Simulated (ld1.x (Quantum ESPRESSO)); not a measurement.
# Ni, ultrasoft: a sweep of the radius of the model core

One potential is built and tested. Then the radius of the model core is changed, to learn what it costs or gains.

The numbers are computed with ld1.x (Quantum ESPRESSO) 7.5 (LDA (PZ), scalar-relativistic, spin-unpolarised reference atom).

**1. The design**

The settings as typed:

- element: nickel (Ni, Z = 28)
- type: ultrasoft
- frozen core: [Ne]
- valence charge: 18
- reference configuration: 3s2 3p6 3d8.5 4s1.5 4p0
- partial waves: 3s (bound): rcut 1.00, rcutus 1.05 bohr; 4s (bound): rcut 1.00, rcutus 1.05 bohr; 3p (bound): rcut 1.35, rcutus 1.50 bohr; 4p (bound, empty): rcut 1.35, rcutus 1.50 bohr; 3d (bound): rcut 0.95, rcutus 1.05 bohr; 3d channel at 2.45 Ry: rcut 0.95, rcutus 1.05 bohr
- local potential: all-electron potential smoothed inside 0.90 bohr (lloc = -2)
- core correction: a·sin(br)/r model core inside 0.84 bohr
- augmentation charge: PSQ, inside the norm-conserving radii

The nodes and maxima of the atom's own shells, from an earlier all-electron run, set the scale for the radii.

All-electron outer shells of the reference configuration (LDA (PZ), scalar-relativistic, ld1.x):

```tsv
shell	level (eV)	outermost node (bohr)	outermost maximum (bohr)
2s	-976.82	0.07	0.21
2p	-841.18	–	0.16
3s	-107.80	0.30	0.64
3p	-68.62	0.27	0.65
3d	-6.85	–	0.63
4s	-5.27	0.92	2.27
4p	-1.08	1.01	3.34
```

**2. The first potential**

File Ni.in:

```
 &input
   title='Ni', zed=28., rel=1, dft='PZ', iswitch=3,
   config='[Ar] 3d8.5 4s1.5 4p0',
   nld=3, rlderiv=1.65, eminld=-10.0, emaxld=5.0, deld=0.04
 /
 &inputp
   pseudotype=3, tm=.true., lloc=-2, rcloc=0.90,
   nlcc=.true., rcore=0.84,
   which_augfun='PSQ', rmatch_augfun_nc=.true.,
   file_pseudopw='Ni.UPF', file_wfcaegen='ae.wfc', file_wfcncgen='nc.wfc', file_beta='beta', file_chi='chi', file_wfcusgen='us.wfc'
 /
6
3S  1  0   2.00   0.00  1.00  1.05  0.0
4S  2  0   1.50   0.00  1.00  1.05  0.0
3P  2  1   6.00   0.00  1.35  1.50  0.0
4P  3  1   0.00   0.00  1.35  1.50  0.0
3D  3  2   8.50   0.00  0.95  1.05  0.0
3D  3  2   0.00   2.45  0.95  1.05  0.0
 &test
   configts(1)='3s2 3p6 3d8.5 4s1.5 4p0'
 /
```

The run is started by

```
$ ld1.x < Ni.in > Ni.out
```

The output, Ni.out (without the banner and most projector matrices):

```text
     Program LD1 v.7.5
     --------------------------- All-electron run ----------------------------

     Ni
     scalar relativistic calculation

     atomic number is 28.00
     dft =PZ   lsd =0 sic =0 latt =0  beta=0.20 tr2=1.0E-14
     Exchange-correlation= PZ
                           (   1   1   0   0   0   0   0)
     mesh =1195 r(mesh) =  98.77016 a.u. xmin = -7.00 dx = 0.01250
     1 Ry =  13.60569312 eV, c = 137.03599908

     n l     nl                  e(Ry)          e(Ha)          e(eV)
     1 0     1S 1( 2.00)      -602.1330      -301.0665     -8192.4373
     2 0     2S 1( 2.00)       -71.7951       -35.8975      -976.8218
     2 1     2P 1( 6.00)       -61.8256       -30.9128      -841.1806
     3 0     3S 1( 2.00)        -7.9229        -3.9615      -107.7970
     3 1     3P 1( 6.00)        -5.0438        -2.5219       -68.6248
     3 2     3D 1( 8.50)        -0.5038        -0.2519        -6.8550
     4 0     4S 1( 1.50)        -0.3877        -0.1939        -5.2750
     4 1     4P 1( 0.00)        -0.0794        -0.0397        -1.0807

     final scf error:  8.6E-15 reached in  25 iterations

     Etot =   -3036.200223 Ry,   -1518.100112 Ha,  -41309.608498 eV

     Ekin =    3077.025274 Ry,    1538.512637 Ha,   41865.061611 eV
     Encl =   -7297.414099 Ry,   -3648.707049 Ha,  -99286.376817 eV
     Eh   =    1305.835796 Ry,     652.917898 Ha,   17766.801116 eV
     Exc  =    -121.647195 Ry,     -60.823598 Ha,   -1655.094407 eV

     normalization and overlap integrals

     s(1S/1S) =  1.000000  <r> =   0.0542  <r2> =    0.0039  r(max) =   0.0353
     s(2S/2S) =  1.000000  <r> =   0.2454  <r2> =    0.0711  r(max) =   0.2055
     s(2P/2P) =  1.000000  <r> =   0.2155  <r2> =    0.0570  r(max) =   0.1641
     s(3S/3S) =  1.000000  <r> =   0.7431  <r2> =    0.6388  r(max) =   0.6410
     s(3P/3P) =  1.000000  <r> =   0.7825  <r2> =    0.7248  r(max) =   0.6491
     s(3D/3D) =  1.000000  <r> =   1.0572  <r2> =    1.5547  r(max) =   0.6331
     s(4S/4S) =  1.000000  <r> =   2.8796  <r2> =    9.7283  r(max) =   2.2655
     s(4P/4P) =  1.000000  <r> =   4.5182  <r2> =   24.9467  r(max) =   3.3377

     ------------------------ End of All-electron run ------------------------

     --------------------- Generating US pseudopotential ---------------------

      Generating local potential from pseudized AE potential:
      Matching radius rcloc =   0.9000
      Enforcing V''(0)=0 (lloc=-2)

      Local pseudo, rcloc= 0.898 Estimated cut-off energy=    39.09 Ry

      Computing core charge for nlcc:

       r > 0.84 : true rho core
       r < 0.84 : rho core = a sin(br)/r    a=   0.06  b=   3.45

      Integrated core pseudo-charge :   0.02
      Wfc-us  3S rcutus= 1.044  Estimated cut-off energy=    47.62 Ry
      Wfc-us  4S rcutus= 1.044  Estimated cut-off energy=    89.25 Ry
      Wfc-us  3P rcutus= 1.519  Estimated cut-off energy=    37.38 Ry
      Wfc-us  4P rcutus= 1.519  Estimated cut-off energy=    70.93 Ry
      Wfc-us  3D rcutus= 1.044  Estimated cut-off energy=   104.77 Ry
      Wfc-us  3D rcutus= 1.044  Estimated cut-off energy=   129.59 Ry

     Q pseudized with Bessel functions
     Expected ecutrho=     541.4757 due to l1=  2   l2=  2

     ------------------- End of pseudopotential generation -------------------

     [... the all-electron block is printed once more ...]


     Computing logarithmic derivative in   1.64718
     Computing logarithmic derivative in   1.64718
     Computing the partial wave expansion
     R is outside the sphere for l=    0 j= 0.00
     R is outside the sphere for l=    0 j= 0.00
     R is outside the sphere for l=    1 j= 0.00
     R is outside the sphere for l=    1 j= 0.00
     R is outside the sphere for l=    2 j= 0.00
     R is outside the sphere for l=    2 j= 0.00

     ---------------------- Testing the pseudopotential ----------------------

     Ni
     scalar relativistic calculation

     atomic number is 28.00   valence charge is 18.00
     dft =PZ   lsd =0 sic =0 latt =0  beta=0.20 tr2=1.0E-14
     mesh =1195 r(mesh) =  98.77016 xmin = -7.00 dx = 0.01250

     n l     nl             e AE (Ry)        e PS (Ry)    De AE-PS (Ry)
     1 0     3S   1( 2.00)       -7.92293       -7.92290       -0.00004
     2 1     3P   1( 6.00)       -5.04383       -5.04380       -0.00003
     3 2     3D   1( 8.50)       -0.50383       -0.50381       -0.00002
     2 0     4S   1( 1.50)       -0.38770       -0.38769       -0.00002
     3 1     4P   1( 0.00)       -0.07943       -0.07942       -0.00000

     eps = 8.2E-15  iter =  6

     Etot =   -3036.200223 Ry,   -1518.100112 Ha,  -41309.608498 eV
     Etotps =  -345.010354 Ry,    -172.505177 Ha,   -4694.105004 eV

     Ekin =     105.043647 Ry,      52.521824 Ha,    1429.191631 eV
     Encl =    -761.742249 Ry,    -380.871125 Ha,  -10364.031284 eV
     Ehrt =     304.452196 Ry,     152.226098 Ha,    4142.283147 eV
     Ecxc =     -33.083252 Ry,     -16.541626 Ha,    -450.120573 eV
     (Ecc =      -0.006274 Ry,      -0.003137 Ha,      -0.085364 eV)
     Epseu=      40.319304 Ry,      20.159652 Ha,     548.572075 eV

     ---------------------- End of pseudopotential test ----------------------
```

It took 6.9 s on 1 thread, shared host. This counts the later configuration tests of the new file too.

Partial waves on a coarse radial grid (AE all-electron, PS pseudo):

| r (bohr) | 3s AE | 3s PS |
| --- | --- | --- |
| 0.075 | -0.0585 | 0.3390 |
| 0.150 | -0.6712 | 0.6575 |
| 0.225 | -0.5182 | 0.9372 |
| 0.300 | -0.0035 | 1.1635 |
| 0.375 | 0.5297 | 1.3270 |
| 0.450 | 0.9330 | 1.4242 |
| 0.525 | 1.1766 | 1.4572 |
| 0.600 | 1.2820 | 1.4335 |
| 0.675 | 1.2865 | 1.3641 |
| 0.750 | 1.2254 | 1.2625 |
| 0.825 | 1.1267 | 1.1421 |
| 0.900 | 1.0103 | 1.0148 |
| 0.975 | 0.8893 | 0.8898 |
| 1.050 | 0.7719 | 0.7719 |
| 1.125 | 0.6629 | 0.6629 |
| 1.200 | 0.5645 | 0.5645 |
| 1.275 | 0.4774 | 0.4774 |
| 1.350 | 0.4016 | 0.4016 |
| 1.425 | 0.3362 | 0.3362 |
| 1.500 | 0.2804 | 0.2804 |
| 1.575 | 0.2332 | 0.2332 |
| 1.650 | 0.1934 | 0.1934 |
| 1.725 | 0.1601 | 0.1601 |
| 1.800 | 0.1322 | 0.1322 |
| 1.875 | 0.1090 | 0.1090 |
| 1.950 | 0.0897 | 0.0897 |

**3. Configuration tests**

File Ni.test.in:

```
 &input
   title='Ni', zed=28., rel=1, dft='PZ', iswitch=2,
   config='[Ar] 3d8.5 4s1.5 4p0'
 /
 &test
   file_pseudo='Ni.UPF', nconf=10,
   configts(1)='3s2 3p6 3d8.5 4s1.5 4p0',
   configts(2)='3s2 3p6 3d8 4s2 4p0',
   configts(3)='3s2 3p6 3d8 4s1 4p0',
   configts(4)='3s2 3p6 3d8 4s0 4p0',
   configts(5)='3s2 3p6 3d7 4s0 4p0',
   configts(6)='3s2 3p6 3d9 4s1 4p0',
   configts(7)='3s2 3p6 3d7 4s2 4p1',
   configts(8)='3s2 3p6 3d9 4s0 4p0',
   configts(9)='3s2 3p6 3d8.5 4s1.5 4p0', lsdts(9)=1,
   configts(10)='3s2 3p6 3d8 4s2 4p0', lsdts(10)=1
 /
```

The run is started by

```
$ ld1.x < Ni.test.in > Ni.test.out
```

Ni.test.out, the pseudopotential blocks, each with the warnings that came before it:

```text
     ---------------------- Testing the pseudopotential ----------------------

     Ni
     scalar relativistic calculation

     atomic number is 28.00   valence charge is 18.00
     dft =PZ   lsd =0 sic =0 latt =0  beta=0.20 tr2=1.0E-14
     mesh =1195 r(mesh) =  98.77016 xmin = -7.00 dx = 0.01250

     n l     nl             e AE (Ry)        e PS (Ry)    De AE-PS (Ry)
     1 0     3S   1( 2.00)       -7.92293       -7.92290       -0.00004
     2 1     3P   1( 6.00)       -5.04383       -5.04380       -0.00003
     3 2     3D   1( 8.50)       -0.50383       -0.50381       -0.00002
     2 0     4S   1( 1.50)       -0.38770       -0.38769       -0.00002
     3 1     4P   1( 0.00)       -0.07943       -0.07942       -0.00000

     eps = 8.2E-15  iter =  6

     Etot =   -3036.200223 Ry,   -1518.100112 Ha,  -41309.608498 eV
     Etotps =  -345.010354 Ry,    -172.505177 Ha,   -4694.105004 eV

     Ekin =     105.043647 Ry,      52.521824 Ha,    1429.191631 eV
     Encl =    -761.742249 Ry,    -380.871125 Ha,  -10364.031284 eV
     Ehrt =     304.452196 Ry,     152.226098 Ha,    4142.283147 eV
     Ecxc =     -33.083252 Ry,     -16.541626 Ha,    -450.120573 eV
     (Ecc =      -0.006274 Ry,      -0.003137 Ha,      -0.085364 eV)
     Epseu=      40.319304 Ry,      20.159652 Ha,     548.572075 eV

     ---------------------- End of pseudopotential test ----------------------

     ---------------------- Testing the pseudopotential ----------------------

     Ni
     [...]
     n l     nl             e AE (Ry)        e PS (Ry)    De AE-PS (Ry)
     1 0     3S   1( 2.00)       -8.12147       -8.13092        0.00945  !
     2 1     3P   1( 6.00)       -5.23728       -5.24622        0.00894  !
     3 2     3D   1( 8.00)       -0.67162       -0.67734        0.00572  !
     2 0     4S   1( 2.00)       -0.43115       -0.43060       -0.00054
     3 1     4P   1( 0.00)       -0.09863       -0.09913        0.00050

     eps = 8.6E-15  iter = 12

     Etot =   -3036.111944 Ry,   -1518.055972 Ha,  -41308.407400 eV
     Etotps =  -344.920691 Ry,    -172.460345 Ha,   -4692.885073 eV
     dEtot_ae =       0.088279 Ry
     dEtot_ps =       0.089663 Ry,   Delta E=      -0.001384 Ry

     [...]
     ---------------------- End of pseudopotential test ----------------------

     ---------------------- Testing the pseudopotential ----------------------

     Ni
     [...]
     n l     nl             e AE (Ry)        e PS (Ry)    De AE-PS (Ry)
     1 0     3S   1( 2.00)       -8.79690       -8.80498        0.00808  !
     2 1     3P   1( 6.00)       -5.91349       -5.92088        0.00739  !
     3 2     3D   1( 8.00)       -1.34216       -1.34730        0.00514  !
     2 0     4S   1( 1.00)       -0.99315       -0.99272       -0.00043
     3 1     4P   1( 0.00)       -0.57324       -0.58484        0.01160  !

     eps = 6.5E-15  iter = 16

     Etot =   -3035.406302 Ry,   -1517.703151 Ha,  -41298.806649 eV
     Etotps =  -344.215479 Ry,    -172.107739 Ha,   -4683.290173 eV
     dEtot_ae =       0.793921 Ry
     dEtot_ps =       0.794875 Ry,   Delta E=      -0.000954 Ry

     [...]
     ---------------------- End of pseudopotential test ----------------------

     ---------------------- Testing the pseudopotential ----------------------

     Ni
     [...]
     n l     nl             e AE (Ry)        e PS (Ry)    De AE-PS (Ry)
     1 0     3S   1( 2.00)       -9.57496       -9.58169        0.00673  !
     2 1     3P   1( 6.00)       -6.69209       -6.69777        0.00568  !
     3 2     3D   1( 8.00)       -2.10990       -2.11463        0.00472
     2 0     4S   1( 0.00)       -1.60533       -1.60501       -0.00032
     3 1     4P   1( 0.00)       -1.10670       -1.16159        0.05489  !

     eps = 9.7E-15  iter = 12

     Etot =   -3034.108361 Ry,   -1517.054180 Ha,  -41281.147256 eV
     Etotps =  -342.917778 Ry,    -171.458889 Ha,   -4665.634057 eV
     dEtot_ae =       2.091863 Ry
     dEtot_ps =       2.092576 Ry,   Delta E=      -0.000713 Ry

     [...]
     ---------------------- End of pseudopotential test ----------------------

     Warning: n=3, l=1 expected 1 nodes, found 2
     ---------------------- Testing the pseudopotential ----------------------

     Ni
     [...]
     n l     nl             e AE (Ry)        e PS (Ry)    De AE-PS (Ry)
     1 0     3S   1( 2.00)      -11.03008      -11.09190        0.06182  !
     2 1     3P   1( 6.00)       -8.13124       -8.18693        0.05569  !
     3 2     3D   1( 7.00)       -3.48270       -3.53195        0.04925  !
     2 0     4S   1( 0.00)       -2.46620       -2.46942        0.00322
     3 1     4P   1( 0.00)       -1.86648       -2.33601        0.46952  !

     eps = 7.4E-15  iter = 11

     Etot =   -3031.330247 Ry,   -1515.665124 Ha,  -41243.349100 eV
     Etotps =  -340.116789 Ry,    -170.058394 Ha,   -4627.524653 eV
     dEtot_ae =       4.869976 Ry
     dEtot_ps =       4.893566 Ry,   Delta E=      -0.023590 Ry

     [...]
     ---------------------- End of pseudopotential test ----------------------

     ---------------------- Testing the pseudopotential ----------------------

     Ni
     [...]
     n l     nl             e AE (Ry)        e PS (Ry)    De AE-PS (Ry)
     1 0     3S   1( 2.00)       -7.75245       -7.74744       -0.00502  !
     2 1     3P   1( 6.00)       -4.87749       -4.87259       -0.00490
     3 2     3D   1( 9.00)       -0.36156       -0.35949       -0.00207
     2 0     4S   1( 1.00)       -0.34818       -0.34907        0.00089
     3 1     4P   1( 0.00)       -0.06209       -0.06337        0.00128

     eps = 2.8E-15  iter = 18

     Etot =   -3036.231706 Ry,   -1518.115853 Ha,  -41310.036848 eV
     Etotps =  -345.040958 Ry,    -172.520479 Ha,   -4694.521393 eV
     dEtot_ae =      -0.031483 Ry
     dEtot_ps =      -0.030604 Ry,   Delta E=      -0.000879 Ry

     [...]
     ---------------------- End of pseudopotential test ----------------------

     ---------------------- Testing the pseudopotential ----------------------

     Ni
     [...]
     n l     nl             e AE (Ry)        e PS (Ry)    De AE-PS (Ry)
     1 0     3S   1( 2.00)       -8.72798       -8.63485       -0.09312  !
     2 1     3P   1( 6.00)       -5.83079       -5.73988       -0.09091  !
     3 2     3D   1( 7.00)       -1.20890       -1.12322       -0.08568  !
     2 0     4S   1( 2.00)       -0.60789       -0.56921       -0.03868  !
     3 1     4P   1( 1.00)       -0.20263       -0.20557        0.00294

     eps = 6.1E-15  iter = 22

     Etot =   -3035.328773 Ry,   -1517.664387 Ha,  -41297.751819 eV
     Etotps =  -344.157910 Ry,    -172.078955 Ha,   -4682.506914 eV
     dEtot_ae =       0.871450 Ry
     dEtot_ps =       0.852444 Ry,   Delta E=       0.019006 Ry

     [...]
     ---------------------- End of pseudopotential test ----------------------

     ---------------------- Testing the pseudopotential ----------------------

     Ni
     [...]
     n l     nl             e AE (Ry)        e PS (Ry)    De AE-PS (Ry)
     1 0     3S   1( 2.00)       -8.36898       -8.36010       -0.00888  !
     2 1     3P   1( 6.00)       -5.49626       -5.48699       -0.00927  !
     3 2     3D   1( 9.00)       -0.97752       -0.97343       -0.00409
     2 0     4S   1( 0.00)       -0.86667       -0.86840        0.00173
     3 1     4P   1( 0.00)       -0.48177       -0.48497        0.00320

     eps = 7.8E-15  iter = 14

     Etot =   -3035.629609 Ry,   -1517.814805 Ha,  -41301.844899 eV
     Etotps =  -344.437530 Ry,    -172.218765 Ha,   -4686.311335 eV
     dEtot_ae =       0.570614 Ry
     dEtot_ps =       0.572824 Ry,   Delta E=      -0.002210 Ry

     [...]
     ---------------------- End of pseudopotential test ----------------------

     ---------------------- Testing the pseudopotential ----------------------

     Ni
     [...]
     n l     nl             e AE (Ry)        e PS (Ry)    De AE-PS (Ry)
     1 0     3S   1( 1.00)       -7.97360       -7.98088        0.00728  !
     2 1     3P   1( 3.00)       -5.09335       -5.10212        0.00876  !
     3 2     3D   1( 5.00)       -0.54910       -0.55551        0.00641  !
     2 0     4S   1( 1.00)       -0.40655       -0.40675        0.00020
     3 1     4P   1( 0.00)       -0.08924       -0.08792       -0.00132
     1 0     3S   2( 1.00)       -7.85901       -7.84907       -0.00994  !
     2 1     3P   2( 3.00)       -4.98132       -4.96951       -0.01181  !
     3 2     3D   2( 3.50)       -0.44710       -0.43882       -0.00828  !
     2 0     4S   2( 0.50)       -0.36384       -0.36383       -0.00001
     3 1     4P   2( 0.00)       -0.06715       -0.06894        0.00178

     eps = 2.5E-16  iter = 14

     Etot =   -3036.243783 Ry,   -1518.121892 Ha,  -41310.201164 eV
     Etotps =  -345.059479 Ry,    -172.529740 Ha,   -4694.773384 eV
     dEtot_ae =      -0.043560 Ry
     dEtot_ps =      -0.049125 Ry,   Delta E=       0.005565 Ry

     [...]
     ---------------------- End of pseudopotential test ----------------------

     ---------------------- Testing the pseudopotential ----------------------

     Ni
     [...]
     n l     nl             e AE (Ry)        e PS (Ry)    De AE-PS (Ry)
     1 0     3S   1( 1.00)       -8.19090       -8.20937        0.01847  !
     2 1     3P   1( 3.00)       -5.30492       -5.32459        0.01967  !
     3 2     3D   1( 5.00)       -0.73198       -0.74630        0.01431  !
     2 0     4S   1( 1.00)       -0.44254       -0.44254       -0.00000
     3 1     4P   1( 0.00)       -0.10262       -0.10275        0.00013
     1 0     3S   2( 1.00)       -8.03468       -8.02989       -0.00479
     2 1     3P   2( 3.00)       -5.15295       -5.14525       -0.00771  !
     3 2     3D   2( 3.00)       -0.59791       -0.59112       -0.00679  !
     2 0     4S   2( 1.00)       -0.41875       -0.41796       -0.00080
     3 1     4P   2( 0.00)       -0.09479       -0.09702        0.00224

     eps = 6.5E-15  iter = 21

     Etot =   -3036.178997 Ry,   -1518.089499 Ha,  -41309.319706 eV
     Etotps =  -344.998395 Ry,    -172.499198 Ha,   -4693.942295 eV
     dEtot_ae =       0.021226 Ry
     dEtot_ps =       0.011959 Ry,   Delta E=       0.009267 Ry

     [...]
     ---------------------- End of pseudopotential test ----------------------
```

The tests as a table, with energies relative to 3s2 3p6 3d8.5 4s1.5 4p0. Spin-polarised rows fill open shells by Hund's rule and count from the unpolarised reference. A star marks tests that logged a warning.

```csv
valence configuration,charge,ΔE all-electron (eV),error AE − PS (meV)
3s2 3p6 3d8 4s2 4p0,0,1.201,-19
3s2 3p6 3d8 4s1 4p0,+1,10.802,-13
3s2 3p6 3d8 4s0 4p0,+2,28.461,-9.7
3s2 3p6 3d7 4s0 4p0 *,+3,66.259,-321
3s2 3p6 3d9 4s1 4p0,0,-0.428,-12
3s2 3p6 3d7 4s2 4p1,0,11.857,+259
3s2 3p6 3d9 4s0 4p0,+1,7.764,-30
3s2 3p6 3d8.5 4s1.5 4p0 (spin-polarised),0,-0.593,+76
3s2 3p6 3d8 4s2 4p0 (spin-polarised),0,0.289,+126
```

**4. Does it scatter like the atom?**

Taken from the files of the generation run. The phase is arctan(r·u′/u) with u = r·R, unwrapped, with energies in Ry. A pole is an energy at which the radial function vanishes at the test radius. The pseudo phase is shifted by a multiple of π to meet the all-electron one at the reference energy. Levels narrower than the energy grid can be missing from the poles. Left out: p, where the overlap operator is not positive , so their phases aren't trusted. The last column is the largest difference on the grid between −1 and +1 Ry.

```tsv
channel	radius (bohr)	reference (Ry)	poles AE	poles PS	window around the reference with phases within 0.05 rad (Ry)	largest difference near zero (rad)
s	1.65	-0.39	-7.72	-7.72	the whole range	0.001
d	1.65	-0.50	0.25	0.25	the whole range	0.000
```

Phases (rad) along the scan:

| E (Ry) | s AE | s PS | d AE | d PS |
| --- | --- | --- | --- | --- |
| -10.00 | 1.327 | 1.326 | 1.382 | 1.382 |
| -9.52 | 1.306 | 1.305 | 1.377 | 1.377 |
| -9.04 | 1.268 | 1.268 | 1.372 | 1.372 |
| -8.56 | 1.166 | 1.166 | 1.367 | 1.367 |
| -8.08 | -0.445 | -0.445 | 1.361 | 1.361 |
| -7.60 | -1.626 | -1.626 | 1.354 | 1.354 |
| -7.12 | -1.719 | -1.719 | 1.347 | 1.347 |
| -6.64 | -1.757 | -1.757 | 1.339 | 1.339 |
| -6.16 | -1.782 | -1.782 | 1.330 | 1.330 |
| -5.68 | -1.802 | -1.802 | 1.320 | 1.320 |
| -5.20 | -1.821 | -1.821 | 1.308 | 1.308 |
| -4.72 | -1.840 | -1.840 | 1.294 | 1.294 |
| -4.24 | -1.860 | -1.861 | 1.277 | 1.277 |
| -3.76 | -1.883 | -1.883 | 1.257 | 1.257 |
| -3.28 | -1.908 | -1.908 | 1.230 | 1.230 |
| -2.80 | -1.938 | -1.938 | 1.194 | 1.194 |
| -2.32 | -1.974 | -1.974 | 1.140 | 1.140 |
| -1.84 | -2.018 | -2.018 | 1.048 | 1.048 |
| -1.36 | -2.075 | -2.075 | 0.845 | 0.845 |
| -0.88 | -2.151 | -2.151 | 0.140 | 0.140 |
| -0.40 | -2.255 | -2.255 | -1.115 | -1.115 |
| 0.08 | -2.405 | -2.405 | -1.507 | -1.507 |
| 0.56 | -2.627 | -2.627 | -1.654 | -1.654 |
| 1.04 | -2.948 | -2.949 | -1.740 | -1.740 |
| 1.52 | -3.344 | -3.347 | -1.806 | -1.806 |
| 2.00 | -3.715 | -3.720 | -1.866 | -1.866 |
| 2.48 | -3.991 | -3.995 | -1.931 | -1.931 |
| 2.96 | -4.177 | -4.182 | -2.007 | -2.007 |
| 3.44 | -4.304 | -4.309 | -2.106 | -2.106 |
| 3.92 | -4.395 | -4.400 | -2.245 | -2.245 |
| 4.40 | -4.461 | -4.466 | -2.456 | -2.456 |
| 4.88 | -4.512 | -4.518 | -2.783 | -2.783 |

**5. Cutoff and ghost test in a Bessel basis**

This step uses the generator's waves and projectors in a separate script. Basis: spherical Bessel functions vanishing at 20 bohr, q² up to the cutoff; potential fixed at the reference.

No cutoffs are read. The overlap operator is not positive in p (lowest eigenvalue -6.227), so the test is not defined there. The ghost test is not conclusive.

(Continued in part 2 of 2.)
